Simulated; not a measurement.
# TiAu: the cost of one run

Program: an electronic-structure code. Level of theory: DFT PBE, scalar-relativistic, plane waves, PAW. These are calculated values, not measurements.

### Step 1. Starting point

It takes space group Pm-3m (No. 221, cubic). The conventional cell has a = 3.525 Å, b = 3.525 Å, c = 3.525 Å, α = 90.00°, β = 90.00°, γ = 90.00°. Around Sc (site symmetry m-3m) lie 8 Hg at 3.05 Å. Hg (site symmetry m-3m) has 8 Sc at 3.05 Å as nearest neighbours.

Structure file:

```
Sc Hg
1.0
     3.52451    0.00000    0.00000
     0.00000    3.52451    0.00000
     0.00000    0.00000    3.52451
Sc Hg
1 1
Direct
  0.50000 0.50000 0.50000
  0.00000 0.00000 0.00000
```

This cell was relaxed beforehand with the same method: volume 21.89 Å³/atom, gap on the mesh none (metal).

### Step 2. Hg → Au, Sc → Ti: the starting cell

The start of TiAu: fractional positions of relaxed ScHg, cell scaled by 0.986, a guess from tabulated radii.

### Step 3. A first look at the start (TiAu)

input.yaml reads:

```yaml
crystal:
  lattice:
    - [3.4763685848, 0.0, 0.0]
    - [0.0, 3.4763685848, 0.0]
    - [0.0, 0.0, 3.4763685848]
  atoms:
    - { symbol: Ti, position: [0.5, 0.5, 0.5] }
    - { symbol: Au, position: [0.0, 0.0, 0.0] }
basis:
  ecutwfc: 420
kpoints:
  mp_grid: { grid: [6, 6, 6] }
hamiltonian:
  xc: pbe
scf:
  occupations: { method: gaussian, width: 0.1 }
output:
  forces: true
  stress: true
  eigenvalues: true
```

**Question.** How long does this run take on 1 thread of an Arm CPU, shared host, and how much memory does it need?

About 1.1 s, with a peak of 0.29 GiB.
